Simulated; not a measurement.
# B3O2: one candidate structure, part 3 of 3

Aim: relax B3O2 from this start, anti-corundum type (R-3c, No. 167), and see where it ends.

DFT PBE, scalar-relativistic, plane waves, PAW.

**4. Full relaxation (candidate A)**

input.yaml reads:

```yaml
crystal:
  lattice:
    - [2.5770932341, 1.4878854724, 1.6601700018]
    - [-2.5770932341, 1.4878854724, 1.6601700018]
    - [0.0, -2.9757709449, 1.6601700018]
  atoms:
    - { symbol: B, position: [0.0, 0.5, 0.0] }
    - { symbol: B, position: [0.0, 0.0, 0.5] }
    - { symbol: B, position: [0.5, 0.0, 0.0] }
    - { symbol: O, position: [0.7492352813, 0.7492352813, 0.7492352813] }
    - { symbol: O, position: [0.2507647187, 0.2507647187, 0.2507647187] }
basis:
  ecutwfc: 420
kpoints:
  mp_grid: { grid: [12, 12, 12] }
hamiltonian:
  xc: pbe
scf:
  occupations: { method: gaussian, width: 0.1 }
output:
  forces: true
  stress: true
  eigenvalues: true
relax:
  adjacent_minimum: "off"
  f_tol: 0.01
  max_steps: 80
  cell: { stress_tol: 0.05 }
```

On the command line:

```console
$ dft run input.yaml --threads 1 --pin off --max-ram 2560MiB --backend cpu --events-out ev --progress --plain --runs-dir out
```

The log of the run:

```text
Warning: RAYON_NUM_THREADS=1 ignored (pool sized by the plan → 1); use --threads N
[... 9 set-up lines as earlier in the session ...]
Crystal: 5 atoms, lattice volume = 38.195 Å³
Basis set: ecut = 420 eV, 755 PW (Γ), exchange–correlation on 48×48×48 points (8 copies of the dense FFT grid, shifted against one another)
Bands: 16, of which v1, the nominal top of the filled ones, is band 11 counted from 1 (10 counted from 0)
[... 1 set-up line as earlier in the session ...]
Space group: R-3m (ITA 166), of the structure as read, at distance tolerance 3.4e-5 Å
k-points: 189 of 1728
[... 8 set-up lines as earlier in the session ...]
SCF iter   1: F=—  HF=-1594.900022 eV  |F-HF|=—  |Δ(HF+E_count)|=         —  Δρ=1.49e-2  dr2=7.48e-2  ethr=1.77e-3  ⟨swp⟩=5.2  Hψ=14585  notcnv=0
preconditioner: auto → Kerker (q_TF=auto, 2.469 Å⁻¹)  [metal: Δε(μ)=0.006 eV  Ē_g=14.164 eV  σ=0.100 eV  W_gap=0.03  n_scr=12 (ndim 8)  ℏωp=27.5 eV  f_vac=0.000  D(μ)=1.92/eV (n_scr^D=18)]
SCF iter   2: F=—  HF=-1594.886224 eV  |F-HF|=—  |Δ(HF+E_count)|=   1.38e-2  Δρ=6.71e-3  dr2=1.71e-2  ethr=3.56e-4  ⟨swp⟩=1.1  Hψ=4565  notcnv=0
SCF iter   3: F=—  HF=-1594.882246 eV  |F-HF|=—  |Δ(HF+E_count)|=   3.98e-3  Δρ=1.53e-3  dr2=1.10e-3  ethr=8.15e-5  ⟨swp⟩=2.0  Hψ=4768  notcnv=0  defer=6
SCF iter   4: F=—  HF=-1594.882057 eV  |F-HF|=—  |Δ(HF+E_count)|=   1.89e-4  Δρ=3.17e-4  dr2=2.89e-5  ethr=5.26e-6  ⟨swp⟩=2.1  Hψ=4854  notcnv=0  defer=6
SCF iter   5: F=—  HF=-1594.881973 eV  |F-HF|=—  |Δ(HF+E_count)|=   8.32e-5  Δρ=5.06e-5  dr2=8.68e-7  ethr=1.38e-7  ⟨swp⟩=2.9  Hψ=4887  notcnv=0  defer=6
SCF iter   6: F=-1594.881974 eV  HF=-1594.881974 eV  |F-HF|=1.70e-9  |Δ(HF+E_count)|=   2.96e-7  Δρ=9.46e-6  dr2=4.26e-8  ethr=4.76e-10  ⟨swp⟩=7.9  Hψ=14229  notcnv=0
SCF 1 converged in 6 iterations: F = -1594.881974 eV  dr2 = 4.26e-8
relax step   1: F+E_penalty+E_count = -1594.88197371 eV  Δ(F+E_penalty+E_count) = +0.000e0 eV  max|allowed force component| = 4.760e-2 eV/Å  Δτ_max = 0.0000 Å  P = -0.049 GPa  Ω = 38.195 Å³  (6 SCF iters, dr2 threshold 1.00e-7 eV, accepted)
Crystal: 5 atoms, lattice volume = 38.086 Å³
Basis set: ecut = 420 eV, 749 PW (Γ), exchange–correlation on 48×48×48 points (8 copies of the dense FFT grid, shifted against one another)
[... 2 set-up lines as earlier in the session ...]
iter 1 solved again at ethr=3.89e-7 eV; its pass at ethr=3.10e-3 eV (dr2=8.17e-5 eV) is discarded
SCF iter   1: F=—  HF=-1594.882922 eV  |F-HF|=—  |Δ(HF+E_count)|=         —  Δρ=8.15e-4  dr2=8.53e-5  ethr=3.89e-7  ⟨swp⟩=2.2  Hψ=19387  notcnv=0
preconditioner: auto → Kerker (q_TF=auto, 2.471 Å⁻¹)  [metal: Δε(μ)=0.011 eV  Ē_g=14.264 eV  σ=0.100 eV  W_gap=0.06  n_scr=12 (ndim 8)  ℏωp=27.6 eV  f_vac=0.000  D(μ)=1.84/eV (n_scr^D=18)]
SCF iter   2: F=—  HF=-1594.882831 eV  |F-HF|=—  |Δ(HF+E_count)|=   9.10e-5  Δρ=4.18e-4  dr2=2.46e-5  ethr=3.89e-7  ⟨swp⟩=1.0  Hψ=3024  notcnv=0
SCF iter   3: F=—  HF=-1594.882832 eV  |F-HF|=—  |Δ(HF+E_count)|=   9.29e-7  Δρ=7.96e-5  dr2=2.98e-6  ethr=1.17e-7  ⟨swp⟩=1.0  Hψ=3024  notcnv=0
iter 4 did not close the SCF: its close was put off for the readings that it lacked (scf_convergence_deferred on its scf_iter line)
SCF iter   4: F=-1594.882832 eV  HF=-1594.882832 eV  |F-HF|=5.38e-8  |Δ(HF+E_count)|=   1.46e-7  Δρ=2.67e-5  dr2=2.60e-7  ethr=1.42e-8  ⟨swp⟩=2.1  Hψ=4620  notcnv=0
iter 5 did not close the SCF: its close was put off for the readings that it lacked (scf_convergence_deferred on its scf_iter line)
SCF iter   5: F=-1594.882832 eV  HF=-1594.882832 eV  |F-HF|=4.17e-10  |Δ(HF+E_count)|=   6.39e-9  Δρ=3.47e-6  dr2=3.26e-9  ethr=1.24e-9  ⟨swp⟩=2.0  Hψ=4625  notcnv=0
SCF iter   6: F=-1594.882832 eV  HF=-1594.882832 eV  |F-HF|=4.25e-11  |Δ(HF+E_count)|=  4.32e-10  Δρ=8.16e-7  dr2=2.03e-10  ethr=1.55e-11  ⟨swp⟩=1.0  Hψ=8881  notcnv=0
SCF 2 converged in 6 iterations: F = -1594.882832 eV  dr2 = 2.03e-10
relax step   2: F+E_penalty+E_count = -1594.88283222 eV  Δ(F+E_penalty+E_count) = -8.585e-4 eV  max|allowed force component| = 1.395e-3 eV/Å  Δτ_max = 0.0041 Å  P = +0.178 GPa  Ω = 38.086 Å³  energy of the carried Pulay correction = +5.503e-4 eV  (6 SCF iters, dr2 threshold 5.00e-7 eV, accepted)
Crystal: 5 atoms, lattice volume = 38.108 Å³
iter 1 solved again at ethr=3.17e-8 eV; its pass at ethr=3.10e-3 eV (dr2=6.66e-6 eV) is discarded
SCF iter   1: F=—  HF=-1594.882845 eV  |F-HF|=—  |Δ(HF+E_count)|=         —  Δρ=1.55e-4  dr2=6.36e-6  ethr=3.17e-8  ⟨swp⟩=2.1  Hψ=19592  notcnv=0
preconditioner: auto → Kerker (q_TF=auto, 2.470 Å⁻¹)  [metal: Δε(μ)=0.013 eV  Ē_g=14.260 eV  σ=0.100 eV  W_gap=0.07  n_scr=12 (ndim 8)  ℏωp=27.6 eV  f_vac=0.000  D(μ)=1.85/eV (n_scr^D=18)]
SCF iter   2: F=—  HF=-1594.882755 eV  |F-HF|=—  |Δ(HF+E_count)|=   9.08e-5  Δρ=7.80e-5  dr2=1.93e-6  ethr=3.03e-8  ⟨swp⟩=1.4  Hψ=3515  notcnv=0
SCF iter   3: F=—  HF=-1594.882754 eV  |F-HF|=—  |Δ(HF+E_count)|=   5.79e-7  Δρ=1.82e-5  dr2=1.88e-7  ethr=9.17e-9  ⟨swp⟩=2.1  Hψ=4695  notcnv=0
iter 4 did not close the SCF: its close was put off for the readings that it lacked (scf_convergence_deferred on its scf_iter line)
SCF iter   4: F=-1594.882754 eV  HF=-1594.882754 eV  |F-HF|=1.39e-11  |Δ(HF+E_count)|=   3.76e-8  Δρ=5.42e-6  dr2=1.06e-8  ethr=8.95e-10  ⟨swp⟩=2.9  Hψ=5204  notcnv=0
iter 5 did not close the SCF: its close was put off for the readings that it lacked (scf_convergence_deferred on its scf_iter line)
SCF iter   5: F=-1594.882754 eV  HF=-1594.882754 eV  |F-HF|=1.11e-10  |Δ(HF+E_count)|=   2.66e-9  Δρ=8.78e-7  dr2=2.26e-10  ethr=5.03e-11  ⟨swp⟩=2.3  Hψ=4863  notcnv=0
SCF iter   6: F=-1594.882754 eV  HF=-1594.882754 eV  |F-HF|=2.05e-12  |Δ(HF+E_count)|=  1.59e-10  Δρ=1.54e-7  dr2=7.59e-12  ethr=1.07e-12  ⟨swp⟩=1.0  Hψ=8587  notcnv=0
SCF 3 converged in 6 iterations: F = -1594.882754 eV  dr2 = 7.59e-12
relax step   3: F+E_penalty+E_count = -1594.88275397 eV  Δ(F+E_penalty+E_count) = +7.824e-5 eV  max|allowed force component| = 1.686e-3 eV/Å  Δτ_max = 0.0003 Å  P = +0.025 GPa  Ω = 38.108 Å³  energy of the carried Pulay correction = +4.416e-4 eV  (6 SCF iters, dr2 threshold 1.85e-7 eV, accepted)
Initial wavefunctions: pseudopotential atomic-orbital guess (no wavefunctions were taken with the density)
iter 1 solved again at ethr=5.33e-8 eV; its pass at ethr=3.10e-3 eV (dr2=1.12e-5 eV) is discarded
SCF iter   1: F=—  HF=-1594.882329 eV  |F-HF|=—  |Δ(HF+E_count)|=         —  Δρ=2.89e-5  dr2=4.24e-8  ethr=5.33e-8  ⟨swp⟩=3.5  Hψ=22607  notcnv=0
SCF iter   2: F=—  HF=-1594.882239 eV  |F-HF|=—  |Δ(HF+E_count)|=   9.00e-5  Δρ=1.44e-5  dr2=9.73e-9  ethr=2.02e-10  ⟨swp⟩=2.0  Hψ=5005  notcnv=0
SCF iter   3: F=—  HF=-1594.882240 eV  |F-HF|=—  |Δ(HF+E_count)|=   2.46e-8  Δρ=1.66e-6  dr2=2.17e-10  ethr=4.63e-11  ⟨swp⟩=2.0  Hψ=4753  notcnv=0
iter 4 did not close the SCF: its close was put off for the readings that it lacked (scf_convergence_deferred on its scf_iter line)
SCF iter   4: F=-1594.882240 eV  HF=-1594.882240 eV  |F-HF|=1.36e-12  |Δ(HF+E_count)|=  3.70e-10  Δρ=1.62e-7  dr2=4.02e-12  ethr=1.03e-12  ⟨swp⟩=2.8  Hψ=5080  notcnv=0
iter 5 did not close the SCF: its close was put off for the readings that it lacked (scf_convergence_deferred on its scf_iter line)
SCF iter   5: F=-1594.882240 eV  HF=-1594.882240 eV  |F-HF|=0.00e0  |Δ(HF+E_count)|=  2.27e-12  Δρ=4.05e-8  dr2=4.66e-13  ethr=1.00e-12  ⟨swp⟩=1.0  Hψ=3024  notcnv=0
iter 6 did not close the SCF: its close was put off for the readings that it lacked (scf_convergence_deferred on its scf_iter line)
SCF iter   6: F=-1594.882240 eV  HF=-1594.882240 eV  |F-HF|=0.00e0  |Δ(HF+E_count)|=  2.27e-13  Δρ=7.48e-9  dr2=1.94e-14  ethr=1.00e-12  ⟨swp⟩=1.0  Hψ=3024  notcnv=0
iter 7 did not close the SCF: its close was put off for the readings that it lacked (scf_convergence_deferred on its scf_iter line)
SCF iter   7: F=-1594.882240 eV  HF=-1594.882240 eV  |F-HF|=2.27e-13  |Δ(HF+E_count)|=    0.00e0  Δρ=1.95e-9  dr2=9.97e-16  ethr=1.00e-12  ⟨swp⟩=1.0  Hψ=3024  notcnv=0
SCF iter   8: F=-1594.882240 eV  HF=-1594.882240 eV  |F-HF|=0.00e0  |Δ(HF+E_count)|=    0.00e0  Δρ=6.85e-10  dr2=1.49e-16  ethr=1.00e-12  ⟨swp⟩=1.0  Hψ=6808  notcnv=0
SCF 4 converged in 8 iterations: F = -1594.882240 eV  dr2 = 1.49e-16
relax step   4: F+E_penalty+E_count = -1594.88223951 eV  Δ(F+E_penalty+E_count) = +5.145e-4 eV  max|allowed force component| = 1.666e-3 eV/Å  Δτ_max = 0.0000 Å  P = +0.004 GPa  Ω = 38.108 Å³  stress off target by 1.14e-1 GPa  SCF on the basis re-selected at this cell (its energy is not comparable with the rows above)  (8 SCF iters)
basis re-selected at this cell: Δ(F+E_penalty+E_count) = +5.145e-4 eV, ΔP = -0.022 GPa vs the last step (what re-selecting the basis moved, of the pressure what is left beyond the Pulay correction that the steps carried, after the strain that the cell walked since its last selection, with what the two solves' SCF thresholds leave and, on support functions, any second-order correction that the steps lacked; it is no measure of the basis error at this ecutwfc). This SCF's stress stands 1.14e-1 GPa from its target on what of the cell is left free (relax.cell.stress_tol is 5.00e-2 GPa) and its largest allowed force component is 1.67e-3 eV/Å (relax.f_tol is 1.00e-2 eV/Å): not within both, so this SCF does not close the relaxation
Crystal: 5 atoms, lattice volume = 38.116 Å³
iter 1 solved again at ethr=7.22e-9 eV; its pass at ethr=3.10e-3 eV (dr2=1.52e-6 eV) is discarded
SCF iter   1: F=—  HF=-1594.882276 eV  |F-HF|=—  |Δ(HF+E_count)|=         —  Δρ=8.35e-5  dr2=1.65e-6  ethr=7.22e-9  ⟨swp⟩=2.1  Hψ=19949  notcnv=0
preconditioner: auto → Kerker (q_TF=auto, 2.470 Å⁻¹)  [metal: Δε(μ)=0.012 eV  Ē_g=14.260 eV  σ=0.100 eV  W_gap=0.06  n_scr=12 (ndim 8)  ℏωp=27.6 eV  f_vac=0.000  D(μ)=1.84/eV (n_scr^D=18)]
SCF iter   2: F=—  HF=-1594.882185 eV  |F-HF|=—  |Δ(HF+E_count)|=   9.02e-5  Δρ=3.96e-5  dr2=3.66e-7  ethr=7.22e-9  ⟨swp⟩=2.0  Hψ=4336  notcnv=0
iter 3 did not close the SCF: its close was put off for the readings that it lacked (scf_convergence_deferred on its scf_iter line)
SCF iter   3: F=-1594.882185 eV  HF=-1594.882185 eV  |F-HF|=1.68e-9  |Δ(HF+E_count)|=   1.93e-8  Δρ=7.91e-6  dr2=1.83e-8  ethr=1.74e-9  ⟨swp⟩=2.0  Hψ=4594  notcnv=0
iter 4 did not close the SCF: its close was put off for the readings that it lacked (scf_convergence_deferred on its scf_iter line)
SCF iter   4: F=-1594.882185 eV  HF=-1594.882185 eV  |F-HF|=2.80e-11  |Δ(HF+E_count)|=  1.08e-10  Δρ=1.18e-6  dr2=4.09e-10  ethr=8.73e-11  ⟨swp⟩=2.1  Hψ=4719  notcnv=0
iter 5 did not close the SCF: its close was put off for the readings that it lacked (scf_convergence_deferred on its scf_iter line)
SCF iter   5: F=-1594.882185 eV  HF=-1594.882185 eV  |F-HF|=6.37e-12  |Δ(HF+E_count)|=  6.96e-11  Δρ=2.26e-7  dr2=1.15e-11  ethr=1.95e-12  ⟨swp⟩=2.6  Hψ=5020  notcnv=0
SCF iter   6: F=-1594.882185 eV  HF=-1594.882185 eV  |F-HF|=2.27e-13  |Δ(HF+E_count)|=  7.28e-12  Δρ=3.24e-8  dr2=2.54e-13  ethr=1.00e-12  ⟨swp⟩=1.0  Hψ=6804  notcnv=0
SCF 5 converged in 6 iterations: F = -1594.882185 eV  dr2 = 2.54e-13
relax step   5: F+E_penalty+E_count = -1594.88218544 eV  Δ(F+E_penalty+E_count) = +5.407e-5 eV  max|allowed force component| = 5.249e-4 eV/Å  Δτ_max = 0.0000 Å  P = +0.005 GPa  Ω = 38.116 Å³  energy of the carried Pulay correction = -6.305e-5 eV  (6 SCF iters, dr2 threshold 3.23e-8 eV, accepted)
iter 1 solved again at ethr=5.22e-8 eV; its pass at ethr=3.10e-3 eV (dr2=1.10e-5 eV) is discarded
SCF iter   1: F=—  HF=-1594.882350 eV  |F-HF|=—  |Δ(HF+E_count)|=         —  Δρ=4.66e-5  dr2=1.85e-8  ethr=5.22e-8  ⟨swp⟩=3.5  Hψ=22638  notcnv=0
preconditioner: auto → Kerker (q_TF=auto, 2.470 Å⁻¹)  [metal: Δε(μ)=0.012 eV  Ē_g=14.259 eV  σ=0.100 eV  W_gap=0.07  n_scr=12 (ndim 8)  ℏωp=27.6 eV  f_vac=0.000  D(μ)=1.84/eV (n_scr^D=18)]
SCF iter   2: F=—  HF=-1594.882263 eV  |F-HF|=—  |Δ(HF+E_count)|=   8.69e-5  Δρ=2.36e-5  dr2=4.74e-9  ethr=8.80e-11  ⟨swp⟩=2.1  Hψ=5051  notcnv=0
iter 3 did not close the SCF: its close was put off for the readings that it lacked (scf_convergence_deferred on its scf_iter line)
SCF iter   3: F=-1594.882264 eV  HF=-1594.882264 eV  |F-HF|=6.13e-10  |Δ(HF+E_count)|=   1.14e-6  Δρ=7.42e-7  dr2=3.38e-11  ethr=2.26e-11  ⟨swp⟩=2.8  Hψ=4885  notcnv=0
iter 4 did not close the SCF: its close was put off for the readings that it lacked (scf_convergence_deferred on its scf_iter line)
SCF iter   4: F=-1594.882264 eV  HF=-1594.882264 eV  |F-HF|=5.46e-12  |Δ(HF+E_count)|=  6.25e-10  Δρ=1.72e-7  dr2=1.62e-12  ethr=1.00e-12  ⟨swp⟩=1.0  Hψ=3056  notcnv=0
iter 5 did not close the SCF: its close was put off for the readings that it lacked (scf_convergence_deferred on its scf_iter line)
SCF iter   5: F=-1594.882264 eV  HF=-1594.882264 eV  |F-HF|=2.27e-13  |Δ(HF+E_count)|=  5.46e-12  Δρ=5.14e-8  dr2=1.66e-13  ethr=1.00e-12  ⟨swp⟩=1.0  Hψ=3024  notcnv=0
iter 6 did not close the SCF: its close was put off for the readings that it lacked (scf_convergence_deferred on its scf_iter line)
SCF iter   6: F=-1594.882264 eV  HF=-1594.882264 eV  |F-HF|=2.27e-13  |Δ(HF+E_count)|=  4.55e-13  Δρ=6.36e-9  dr2=1.24e-14  ethr=1.00e-12  ⟨swp⟩=1.0  Hψ=3024  notcnv=0
SCF iter   7: F=-1594.882264 eV  HF=-1594.882264 eV  |F-HF|=4.55e-13  |Δ(HF+E_count)|=  4.55e-13  Δρ=1.65e-9  dr2=5.60e-16  ethr=1.00e-12  ⟨swp⟩=1.8  Hψ=7086  notcnv=0
SCF 6 converged in 7 iterations: F = -1594.882264 eV  dr2 = 5.60e-16
relax step   6: F+E_penalty+E_count = -1594.88226396 eV  Δ(F+E_penalty+E_count) = -7.852e-5 eV  max|allowed force component| = 5.389e-4 eV/Å  Δτ_max = 0.0000 Å  P = +0.007 GPa  Ω = 38.116 Å³  stress off target by 1.37e-2 GPa  SCF on the basis re-selected at this cell (its energy is not comparable with the rows above)  (7 SCF iters)
basis re-selected at this cell: Δ(F+E_penalty+E_count) = -7.852e-5 eV, ΔP = +0.002 GPa vs the last step (what re-selecting the basis moved, of the pressure what is left beyond the Pulay correction that the steps carried, after the strain that the cell walked since its last selection, with what the two solves' SCF thresholds leave and, on support functions, any second-order correction that the steps lacked; it is no measure of the basis error at this ecutwfc). This SCF's stress stands 1.37e-2 GPa from its target on what of the cell is left free (relax.cell.stress_tol is 5.00e-2 GPa) and its largest allowed force component is 5.39e-4 eV/Å (relax.f_tol is 1.00e-2 eV/Å): within both
SCF converged after 7 iterations
Free energy (F): -1594.882264 eV
Harris-Foulkes:  -1594.882264 eV  (|F-HF|=4.55e-13)
Internal energy: -1594.873051 eV  (E = F + TS)
E sigma→0 (E₀):  -1594.877657 eV
Entropy (-TS):   -0.009213 eV (-1.843 meV/atom)
Fermi energy:    9.183592 eV
--- Per-component energies (eV) ---
  E_band       = -7.059992
  E_kinetic    = 489.438077
  E_local      = -767.181051  (includes V_loc(G=0)·N_el)
  E_nonlocal   = 129.713064
  E_hartree    = 258.169854
  E_xc         = -239.284717
  E_vxc        = -296.996146  (∫ρ·V_xc dr)
  E_paw        = -550.766926  (= ΣΔE_a)
  E_vpaw       = -78.378377  (= ΣTr[D̂ρ^β])
  E_aug_tail   = 0.004735  (compensation charges beyond the density's cutoff)
  E_ewald      = -914.966085
  E_smearing   = -0.009213  (= −TS)
  E_closure    = 0.000000  (closes the sum)
  Σ components = -1594.882264   (vs F -1594.882264, Δ=0.00e0)
--- Forces (eV/Å), atoms counted from 1 ---
  atom   1  B     -0.00000000     0.00000000    -0.00000000
  atom   2  B      0.00000000     0.00000000     0.00000000
  atom   3  B      0.00000000    -0.00000000    -0.00000000
  atom   4  O      0.00000000     0.00000000    -0.00053891
  atom   5  O     -0.00000000    -0.00000000     0.00053891
  max |Σ_I F_I| component: 1.16e-18 eV/Å
--- Stress (GPa, compression-positive) ---
        0.003096      -0.000000      -0.000000
        0.000000       0.003096      -0.000000
       -0.000000      -0.000000       0.013680
  P = ⅓ Tr σ = 0.0066 GPa (0.066 kbar)
--- Band table (eV; the first three rows and the last of 189) ---
  k-point 0: bands = ["-14.2245", "-12.4341", "0.2279", "0.2279", "0.4118", "0.4118", "1.6075", "4.7654", "5.3161", "5.7923", "5.7923", "10.9646", "15.3655", "15.3655", "17.0071", "17.0071"]
  k-point 1: bands = ["-14.1906", "-12.4528", "-0.0003", "0.1989", "0.3466", "0.4596", "1.6048", "4.6448", "5.5674", "5.8549", "6.1131", "10.8299", "15.0143", "15.2322", "16.9586", "17.2563"]
  k-point 2: bands = ["-14.0920", "-12.5105", "-0.4636", "0.0600", "0.1557", "0.5529", "1.6724", "4.4309", "6.0383", "6.1075", "6.9057", "10.4853", "14.2729", "14.9039", "16.7885", "17.6638"]
  k-point 188: bands = ["-13.2116", "-12.4777", "-1.6569", "-1.6569", "-1.0567", "-1.0567", "0.6441", "3.2164", "8.6184", "8.6184", "11.1585", "11.1848", "11.1848", "16.3516", "18.3103", "18.9211"]
--- Relaxed structure (4 steps of the walk, 4 accepted, 2 SCFs on fresh bases) ---
  F+E_penalty+E_count = -1594.88226396 eV   max|allowed force component| = 5.389e-4 eV/Å   (the final SCF, on the basis selected at the relaxed cell)
  cell:  # Å, volume = 38.1156 Å³
    - [2.5772196118287583, 1.487958436633486, 1.6565691798027]
    - [-2.5772196118287583, 1.487958436633486, 1.6565691798027]
    - [4.090259904133198e-35, -2.9759168733168635, 1.656569179757887]
  atoms:
    - { symbol: B, position: [-2.7755575615628914e-17, 0.4999999999999999, 0.0] }
    - { symbol: B, position: [0.0, 0.0, 0.5] }
    - { symbol: B, position: [0.4999999999999999, -2.7755575615628914e-17, 0.0] }
    - { symbol: O, position: [0.7484690275524908, 0.7484690275524908, 0.7484690275524907] }
    - { symbol: O, position: [0.251530972447509, 0.251530972447509, 0.25153097244750905] }
```

Wall time 19 s (1 thread of Intel Xeon 6975P-C (Granite Rapids), shared host); peak memory 0.43 GiB.

Step by step:

| step | energy from step 1 (eV/cell) | largest force component (eV/Å) | pressure (GPa) | volume (Å³) |
| --- | --- | --- | --- | --- |
| 1 | 0.0000 | 0.0476 | -0.05 | 38.19 |
| 2 | -0.0009 | 0.0014 | 0.18 | 38.09 |
| 3 | -0.0008 | 0.0017 | 0.03 | 38.11 |
| 4 | -0.0003 | 0.0017 | 0.00 | 38.11 |
| 5 | -0.0002 | 0.0005 | 0.00 | 38.12 |
| 6 | -0.0003 | 0.0005 | 0.01 | 38.12 |

Step 1 is the start. Steps 4, 6 each repeat the geometry before them on a plane-wave basis chosen anew, so the energy can jump there without any move.

Lengths and angles in the start's conventional setting:

|  | before | after | change |
| --- | --- | --- | --- |
| a (Å) | 5.154 | 5.154 | 0.0 % |
| b (Å) | 5.154 | 5.154 | 0.0 % |
| c (Å) | 4.981 | 4.970 | -0.2 % |
| volume (Å³/atom) | 7.64 | 7.62 | -0.2 % |
| shortest distance (Å) | 1.546 | 1.547 | +0.1 % |
| space group (0.01 Å) | R-3m | R-3m | same |

The run keeps the 12 symmetry operations of the start, so it could not have lowered the symmetry.

**5. Variant: mp_grid.shift [0.5, 0.5, 0.5], xc lda, ecutwfc left out**

input.yaml reads:

```yaml
crystal:
  lattice:
    - [2.5772196118, 1.4879584366, 1.6565691798]
    - [-2.5772196118, 1.4879584366, 1.6565691798]
    - [0.0, -2.9759168733, 1.6565691798]
  atoms:
    - { symbol: B, position: [0.0, 0.5, 0.0] }
    - { symbol: B, position: [0.0, 0.0, 0.5] }
    - { symbol: B, position: [0.5, 0.0, 0.0] }
    - { symbol: O, position: [0.7484690276, 0.7484690276, 0.7484690276] }
    - { symbol: O, position: [0.2515309724, 0.2515309724, 0.2515309724] }
kpoints:
  mp_grid: { grid: [12, 12, 12], shift: [0.5, 0.5, 0.5] }
hamiltonian:
  xc: lda
scf:
  occupations: { method: gaussian, width: 0.1 }
output:
  forces: true
  eigenvalues: true
  stress: true
```

On the command line:

```console
$ dft run input.yaml --threads 1 --pin off --max-ram 2560MiB --backend cpu --events-out ev --progress --plain --runs-dir out
```

The log of the run (excerpt; [...] marks lines left out):

```text
Warning: RAYON_NUM_THREADS=1 ignored (pool sized by the plan → 1); use --threads N
[...]
[... 3 set-up lines as earlier in the session ...]
Functional definition: SPW92
[...]
Crystal: 5 atoms, lattice volume = 38.116 Å³
Basis set: ecut = 420 eV, 755 PW (Γ)
[...]
  atom   5  O      0.00000000     0.00000000    -0.23260098
[...]
--- Stress (GPa, compression-positive) ---
      -11.827947       0.000000       0.000000
       -0.000000     -11.827947      -0.000000
        0.000000      -0.000000      -7.483935
  P = ⅓ Tr σ = -10.3799 GPa (-103.799 kbar)
--- Band table (eV; the first three rows and the last of 182) ---
  k-point 0: bands = ["-14.1812", "-12.4183", "-0.2187", "-0.2187", "0.2375", "0.2375", "1.4893", "4.1592", "5.5309", "5.7133", "5.7133", "10.7811", "14.9863", "14.9863", "16.6376", "16.6376"]
[...]
```

Run time: 2.6 s. Hardware: 1 thread of Intel Xeon 6975P-C (Granite Rapids), shared host; peak memory 0.39 GiB.

| run | ending | energy change | pressure (GPa) | gap (eV) | force (eV/Å) | cycles | time |
| --- | --- | --- | --- | --- | --- | --- | --- |
| step 4 | converged | - | 0.0 | 0.00 | 0.00 | - | 19 s |
| variant | converged | not comparable | -10.4 | 0.00 | 0.23 | 6 | 2.6 s |

Total energies don't compare across a change of functional; the pressure goes from 0.0 to -10.4 GPa and the largest force goes from 0.00 to 0.23 eV/Å. The k-point mesh changed too.

**6. Ranking**

This closing draws on all 3 parts. Changes of volume or cell count from the first structure of part 1.

Formation energies count from the elements, computed with the same settings in runs not shown here.

Rows marked E are candidates relaxed earlier by the same steps.

```
candidate                                  start  space group at the end  atoms  volume (Å³/atom)  energy above the lowest (meV/atom)  gap on the mesh (eV)  formation energy (eV/atom)
       E1  anti-tetradymite type (R-3m, No. 166)                    R-3m      5             11.48                                 0.0                  0.00                      -0.466
        A     anti-corundum type (R-3c, No. 167)                    R-3m      5              7.62                              1026.8                  0.00                      +0.560
```

What this shows: E1 (R-3m) is lowest, 1027 meV/atom under A. Other structures, not tried here, may lie lower. Candidate A ended in another space group than at the start: R-3c to R-3m. With -0.47 eV/atom the lowest lies under the elements, which doesn't yet make it stable against other compounds of them. Spin polarisation is off in the runs that give these values; a magnetic solution could lie lower.
